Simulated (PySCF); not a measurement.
**From one method to the next for RaS**

Aim: see what other levels and later steps give for RaS.

Computed with PySCF 2.14.0. Level: each script names its method and basis.

8 further runs of the same task are left out: 1 for a known fault of the program, 7 that didn't finish.

### Step 1. The system as given

RaS: 2 atoms, charge 0, spin multiplicity 1.

Bond lengths: Ra1–S2 3.053 Å.

### Step 2. Base script

input.py

```python
from pyscf import gto, scf, mp

mol = gto.M(
    atom='Ra 0 0 0; S 0 0 3.053',
    basis='jorge-dzp-dkh',
    charge=0,
    spin=0,
    symmetry=True,
    verbose=3,
)
mf = scf.UHF(mol)
mf = mf.sfx2c1e()
mf.kernel()
mp.MP2(mf, frozen=39).kernel()
mf.dip_moment()
print('orbital energies (hartree):', [e[max(0, n-3):n+3].round(4) for e, n in zip(mf.mo_energy, mol.nelec)])
```

Command:

```sh
> OMP_NUM_THREADS=1 python input.py
```

Output:

```text
converged SCF energy = -25360.4209353627  <S^2> = 1.1740582e-09  2S+1 = 1
E(UMP2) = -25360.6246776471  E_corr = -0.203742284385983
E(SCS-UMP2) = -25360.6153782697  E_corr = -0.194442907046835
Dipole moment(X, Y, Z, Debye):  0.00000,  0.00000, -16.39986
orbital energies (hartree): [array([-0.1986, -0.1986, -0.1911, -0.0056,  0.1408,  0.1408]), array([-0.1986, -0.1986, -0.1911, -0.0056,  0.1408,  0.1408])]
```

Wall time 2.7 s (1 thread of Arm Neoverse V2, shared host); peak memory 0.17 GiB.

It gives: E(SCF) = -25360.420935 Eh, E(MP2) − E(SCF) = -0.20374 Eh, μ = 16.40 D (of the SCF density).

The bond length is a typed value, not an optimised one.

### Step 3. Tpss (UKS)

Variant 1 changes functional: none (Hartree–Fock) → tpss; SCF type: UHF → UKS; step after the SCF: mp2 → analyze.

input.py

```python
from pyscf import gto, dft

mol = gto.M(
    atom='Ra 0 0 0; S 0 0 3.053',
    basis='jorge-dzp-dkh',
    charge=0,
    spin=0,
    symmetry=True,
    verbose=3,
)
mf = dft.UKS(mol, xc='tpss')
mf = mf.sfx2c1e()
mf.kernel()
mf.analyze()
print('orbital energies (hartree):', [e[max(0, n-3):n+3].round(4) for e, n in zip(mf.mo_energy, mol.nelec)])
```

Command:

```sh
> OMP_NUM_THREADS=1 python input.py
```

Output:

```text
converged SCF energy = -25366.6356620337  <S^2> = 4.7464255e-12  2S+1 = 1
TODO: total wave-function symmetry for Coov
alpha occupancy for each irrep:     A1  E1x  E1y  E2x  E2y  E3x  E3y
                                    24   12   12    0    0    0    0
beta  occupancy for each irrep:     A1  E1x  E1y  E2x  E2y  E3x  E3y
                                    24   12   12    0    0    0    0
**** MO energy ****
alpha MO #1 (A1 #1), energy= -3816.90070076055 occ= 1
alpha MO #2 (A1 #2), energy= -701.126631113921 occ= 1
alpha MO #3 (A1 #3), energy= -595.685622320297 occ= 1
alpha MO #4 (E1x #1), energy= -595.685434715589 occ= 1
alpha MO #5 (E1y #1), energy= -595.685434715589 occ= 1
alpha MO #6 (A1 #4), energy= -174.39487612493 occ= 1
alpha MO #7 (A1 #5), energy= -144.102561292842 occ= 1
alpha MO #8 (E1x #2), energy= -144.101920464919 occ= 1
alpha MO #9 (E1y #2), energy= -144.101920464919 occ= 1
alpha MO #10 (A1 #6), energy= -114.900620035254 occ= 1
alpha MO #11 (E1x #3), energy= -114.90048351474 occ= 1
alpha MO #12 (E1y #3), energy= -114.90048351474 occ= 1
alpha MO #13 (E2x #1), energy= -114.900269097153 occ= 1
alpha MO #14 (E2y #1), energy= -114.900269097153 occ= 1
alpha MO #15 (A1 #7), energy= -88.4839214324957 occ= 1
alpha MO #16 (A1 #8), energy= -42.8749276719054 occ= 1
alpha MO #17 (A1 #9), energy= -32.8531995390249 occ= 1
alpha MO #18 (E1x #4), energy= -32.8531194985671 occ= 1
alpha MO #19 (E1y #4), energy= -32.8531194985671 occ= 1
alpha MO #20 (A1 #10), energy= -21.551359373279 occ= 1
alpha MO #21 (E2x #2), energy= -21.5511690409279 occ= 1
alpha MO #22 (E2y #2), energy= -21.5511690409279 occ= 1
alpha MO #23 (E1x #5), energy= -21.5510526639684 occ= 1
alpha MO #24 (E1y #5), energy= -21.5510526639684 occ= 1
alpha MO #25 (E3x #1), energy= -10.1597667019752 occ= 1
alpha MO #26 (E3y #1), energy= -10.1597667019752 occ= 1
alpha MO #27 (E2x #3), energy= -10.1595952483601 occ= 1
alpha MO #28 (E2y #3), energy= -10.1595952483601 occ= 1
alpha MO #29 (E1x #6), energy= -10.1595515883552 occ= 1
alpha MO #30 (E1y #6), energy= -10.1595515883552 occ= 1
alpha MO #31 (A1 #11), energy= -10.1595484693584 occ= 1
alpha MO #32 (A1 #12), energy= -8.74120790921402 occ= 1
alpha MO #33 (A1 #13), energy= -7.6229757487094 occ= 1
alpha MO #34 (E1x #7), energy= -5.9979639498097 occ= 1
alpha MO #35 (E1y #7), energy= -5.9979639498097 occ= 1
alpha MO #36 (A1 #14), energy= -5.99429944895825 occ= 1
alpha MO #37 (A1 #15), energy= -5.55899298499549 occ= 1
alpha MO #38 (E1x #8), energy= -5.55305943956199 occ= 1
alpha MO #39 (E1y #8), energy= -5.55305943956199 occ= 1
alpha MO #40 (E2x #4), energy= -2.52970574237502 occ= 1
alpha MO #41 (E2y #4), energy= -2.52970574237502 occ= 1
alpha MO #42 (E1x #9), energy= -2.52560362407088 occ= 1
alpha MO #43 (E1y #9), energy= -2.52560362407088 occ= 1
alpha MO #44 (A1 #16), energy= -2.5246528240478 occ= 1
alpha MO #45 (A1 #17), energy= -1.20121150939344 occ= 1
alpha MO #46 (E1x #10), energy= -0.648054130573879 occ= 1
alpha MO #47 (E1y #10), energy= -0.648054130573879 occ= 1
alpha MO #48 (A1 #18), energy= -0.631785577463388 occ= 1
alpha MO #49 (A1 #19), energy= -0.45592692819946 occ= 1
alpha MO #50 (A1 #20), energy= -0.123308047328715 occ= 1
alpha MO #51 (E1x #11), energy= -0.0960078764218659 occ= 1
alpha MO #52 (E1y #11), energy= -0.0960078764218659 occ= 1
alpha MO #53 (A1 #21), energy= -0.0858239962667859 occ= 0
alpha MO #54 (E2x #5), energy= 0.00645938377410571 occ= 0
alpha MO #55 (E2y #5), energy= 0.00645938377410571 occ= 0
alpha MO #56 (E1x #12), energy= 0.0254354070790335 occ= 0
alpha MO #57 (E1y #12), energy= 0.0254354070790335 occ= 0
alpha MO #58 (A1 #22), energy= 0.053628316262424 occ= 0
alpha MO #59 (A1 #23), energy= 0.303150987715375 occ= 0
alpha MO #60 (E1x #13), energy= 0.377029985213345 occ= 0
alpha MO #61 (E1y #13), energy= 0.377029985213345 occ= 0
alpha MO #62 (A1 #24), energy= 0.421570002760463 occ= 0
alpha MO #63 (A1 #25), energy= 0.521361847881636 occ= 0
alpha MO #64 (E1x #14), energy= 0.527199062728447 occ= 0
alpha MO #65 (E1y #14), energy= 0.527199062728447 occ= 0
alpha MO #66 (A1 #26), energy= 0.606423829969835 occ= 0
alpha MO #67 (E2x #6), energy= 0.72410408656301 occ= 0
alpha MO #68 (E2y #6), energy= 0.72410408656301 occ= 0
alpha MO #69 (E1x #15), energy= 0.724873236158155 occ= 0
alpha MO #70 (E1y #15), energy= 0.724873236158155 occ= 0
alpha MO #71 (A1 #27), energy= 0.933479725406732 occ= 0
alpha MO #72 (E1x #16), energy= 2.87428932123936 occ= 0
alpha MO #73 (E1y #16), energy= 2.87428932123936 occ= 0
alpha MO #74 (A1 #28), energy= 2.88379418506647 occ= 0
alpha MO #75 (A1 #29), energy= 22.7203389718279 occ= 0
alpha MO #76 (A1 #30), energy= 145.784976571917 occ= 0
alpha MO #77 (A1 #31), energy= 733.675518096876 occ= 0
alpha MO #78 (A1 #32), energy= 3244.3632040157 occ= 0
beta  MO #1 (A1 #1), energy= -3816.90070076035 occ= 1
beta  MO #2 (A1 #2), energy= -701.126631113783 occ= 1
beta  MO #3 (A1 #3), energy= -595.685622320351 occ= 1
beta  MO #4 (E1x #1), energy= -595.685434715547 occ= 1
beta  MO #5 (E1y #1), energy= -595.685434715547 occ= 1
beta  MO #6 (A1 #4), energy= -174.394876124908 occ= 1
beta  MO #7 (A1 #5), energy= -144.102561292945 occ= 1
beta  MO #8 (E1x #2), energy= -144.10192046488 occ= 1
beta  MO #9 (E1y #2), energy= -144.10192046488 occ= 1
beta  MO #10 (A1 #6), energy= -114.900620035372 occ= 1
beta  MO #11 (E1x #3), energy= -114.900483514734 occ= 1
beta  MO #12 (E1y #3), energy= -114.900483514734 occ= 1
beta  MO #13 (E2x #1), energy= -114.900269097073 occ= 1
beta  MO #14 (E2y #1), energy= -114.900269097073 occ= 1
beta  MO #15 (A1 #7), energy= -88.4839214476124 occ= 1
beta  MO #16 (A1 #8), energy= -42.8749276719077 occ= 1
beta  MO #17 (A1 #9), energy= -32.8531995391572 occ= 1
beta  MO #18 (E1x #4), energy= -32.8531194984679 occ= 1
beta  MO #19 (E1y #4), energy= -32.8531194984679 occ= 1
beta  MO #20 (A1 #10), energy= -21.551359373424 occ= 1
beta  MO #21 (E2x #2), energy= -21.5511690407674 occ= 1
beta  MO #22 (E2y #2), energy= -21.5511690407674 occ= 1
beta  MO #23 (E1x #5), energy= -21.5510526639161 occ= 1
beta  MO #24 (E1y #5), energy= -21.5510526639161 occ= 1
beta  MO #25 (E3x #1), energy= -10.1597667017604 occ= 1
beta  MO #26 (E3y #1), energy= -10.1597667017604 occ= 1
beta  MO #27 (E2x #3), energy= -10.1595952482374 occ= 1
beta  MO #28 (E2y #3), energy= -10.1595952482374 occ= 1
beta  MO #29 (E1x #6), energy= -10.1595515884246 occ= 1
beta  MO #30 (E1y #6), energy= -10.1595515884246 occ= 1
beta  MO #31 (A1 #11), energy= -10.1595484695145 occ= 1
beta  MO #32 (A1 #12), energy= -8.74120790901272 occ= 1
beta  MO #33 (A1 #13), energy= -7.62297576182864 occ= 1
beta  MO #34 (E1x #7), energy= -5.99796394935562 occ= 1
beta  MO #35 (E1y #7), energy= -5.99796394935562 occ= 1
beta  MO #36 (A1 #14), energy= -5.99429944905121 occ= 1
beta  MO #37 (A1 #15), energy= -5.55899302261113 occ= 1
beta  MO #38 (E1x #8), energy= -5.55305944976683 occ= 1
beta  MO #39 (E1y #8), energy= -5.55305944976683 occ= 1
beta  MO #40 (E2x #4), energy= -2.52970574086226 occ= 1
beta  MO #41 (E2y #4), energy= -2.52970574086226 occ= 1
beta  MO #42 (E1x #9), energy= -2.52560362259221 occ= 1
beta  MO #43 (E1y #9), energy= -2.52560362259221 occ= 1
beta  MO #44 (A1 #16), energy= -2.52465282336897 occ= 1
beta  MO #45 (A1 #17), energy= -1.20121150508936 occ= 1
beta  MO #46 (E1x #10), energy= -0.648054116187089 occ= 1
beta  MO #47 (E1y #10), energy= -0.648054116187089 occ= 1
beta  MO #48 (A1 #18), energy= -0.631785565471787 occ= 1
beta  MO #49 (A1 #19), energy= -0.455927035096872 occ= 1
beta  MO #50 (A1 #20), energy= -0.123308171101122 occ= 1
beta  MO #51 (E1x #11), energy= -0.0960079043315654 occ= 1
beta  MO #52 (E1y #11), energy= -0.0960079043315654 occ= 1
beta  MO #53 (A1 #21), energy= -0.0858240457487689 occ= 0
beta  MO #54 (E2x #5), energy= 0.00645941061295474 occ= 0
beta  MO #55 (E2y #5), energy= 0.00645941061295474 occ= 0
beta  MO #56 (E1x #12), energy= 0.0254354641673489 occ= 0
beta  MO #57 (E1y #12), energy= 0.0254354641673489 occ= 0
beta  MO #58 (A1 #22), energy= 0.0536283418623995 occ= 0
beta  MO #59 (A1 #23), energy= 0.303151009053691 occ= 0
beta  MO #60 (E1x #13), energy= 0.377030016250922 occ= 0
beta  MO #61 (E1y #13), energy= 0.377030016250922 occ= 0
beta  MO #62 (A1 #24), energy= 0.42157000773091 occ= 0
beta  MO #63 (A1 #25), energy= 0.521361739574095 occ= 0
beta  MO #64 (E1x #14), energy= 0.527199033818423 occ= 0
beta  MO #65 (E1y #14), energy= 0.527199033818423 occ= 0
beta  MO #66 (A1 #26), energy= 0.606423717047447 occ= 0
beta  MO #67 (E2x #6), energy= 0.724104046574893 occ= 0
beta  MO #68 (E2y #6), energy= 0.724104046574893 occ= 0
beta  MO #69 (E1x #15), energy= 0.724873102885286 occ= 0
beta  MO #70 (E1y #15), energy= 0.724873102885286 occ= 0
beta  MO #71 (A1 #27), energy= 0.933479649122351 occ= 0
beta  MO #72 (E1x #16), energy= 2.87428925681661 occ= 0
beta  MO #73 (E1y #16), energy= 2.87428925681661 occ= 0
beta  MO #74 (A1 #28), energy= 2.88379410280896 occ= 0
beta  MO #75 (A1 #29), energy= 22.720338938941 occ= 0
beta  MO #76 (A1 #30), energy= 145.784976554589 occ= 0
beta  MO #77 (A1 #31), energy= 733.675518072007 occ= 0
beta  MO #78 (A1 #32), energy= 3244.36320401622 occ= 0
 ** Mulliken pop alpha/beta on meta-lowdin orthogonal AOs **
 ** Mulliken atomic charges   ( Nelec_alpha | Nelec_beta ) **
charge of  0Ra =      1.13609  (    43.43196     43.43196 )
charge of  1S =     -1.13609  (     8.56804      8.56804 )
Dipole moment(X, Y, Z, Debye):  0.00000,  0.00000, -13.23112
orbital energies (hartree): [array([-0.1233, -0.096 , -0.096 , -0.0858,  0.0065,  0.0065]), array([-0.1233, -0.096 , -0.096 , -0.0858,  0.0065,  0.0065])]
```

Wall time 11 s (1 thread of Arm Neoverse V2, shared host); peak memory 0.31 GiB.

This run: E(SCF) = -25366.635662 Eh, μ = 13.23 D.

### Step 4. MP2

Variant 2 changes frozen orbitals: 39 → none.

Edit input.py of step 2 so:

```diff
@@ -13,3 +13,3 @@
 mf.kernel()
-mp.MP2(mf, frozen=39).kernel()
+mp.MP2(mf).kernel()
 mf.dip_moment()
```

Command:

```sh
> OMP_NUM_THREADS=1 python input.py
```

Output:

```text
converged SCF energy = -25360.4209353627  <S^2> = 1.1740582e-09  2S+1 = 1
E(UMP2) = -25360.7247389927  E_corr = -0.303803630003757
E(SCS-UMP2) = -25360.7231694481  E_corr = -0.302234085443423
Dipole moment(X, Y, Z, Debye):  0.00000,  0.00000, -16.39986
orbital energies (hartree): [array([-0.1986, -0.1986, -0.1911, -0.0056,  0.1408,  0.1408]), array([-0.1986, -0.1986, -0.1911, -0.0056,  0.1408,  0.1408])]
```

It took 3.1 s on 1 thread of Arm Neoverse V2, shared host.

Outcome: E(SCF) = -25360.420935 Eh (no change), E(MP2) − E(SCF) = -0.30380 Eh, μ = 16.40 D (of the SCF density).

### Step 5. SCF alone

Variant 3 changes step after the SCF: mp2 → none.

Edit input.py of step 2 so:

```diff
@@ -1,2 +1,2 @@
-from pyscf import gto, scf, mp
+from pyscf import gto, scf
 
@@ -13,3 +13,2 @@
 mf.kernel()
-mp.MP2(mf, frozen=39).kernel()
 mf.dip_moment()
```

Command:

```sh
> OMP_NUM_THREADS=1 python input.py
```

Output:

```text
converged SCF energy = -25360.4209353627  <S^2> = 1.1740582e-09  2S+1 = 1
Dipole moment(X, Y, Z, Debye):  0.00000,  0.00000, -16.39986
orbital energies (hartree): [array([-0.1986, -0.1986, -0.1911, -0.0056,  0.1408,  0.1408]), array([-0.1986, -0.1986, -0.1911, -0.0056,  0.1408,  0.1408])]
```

Wall time 2.1 s (1 thread of Arm Neoverse V2, shared host).

This run: E(SCF) = -25360.420935 Eh (no change), μ = 16.40 D.

(Part 1 of 3 ends here.)
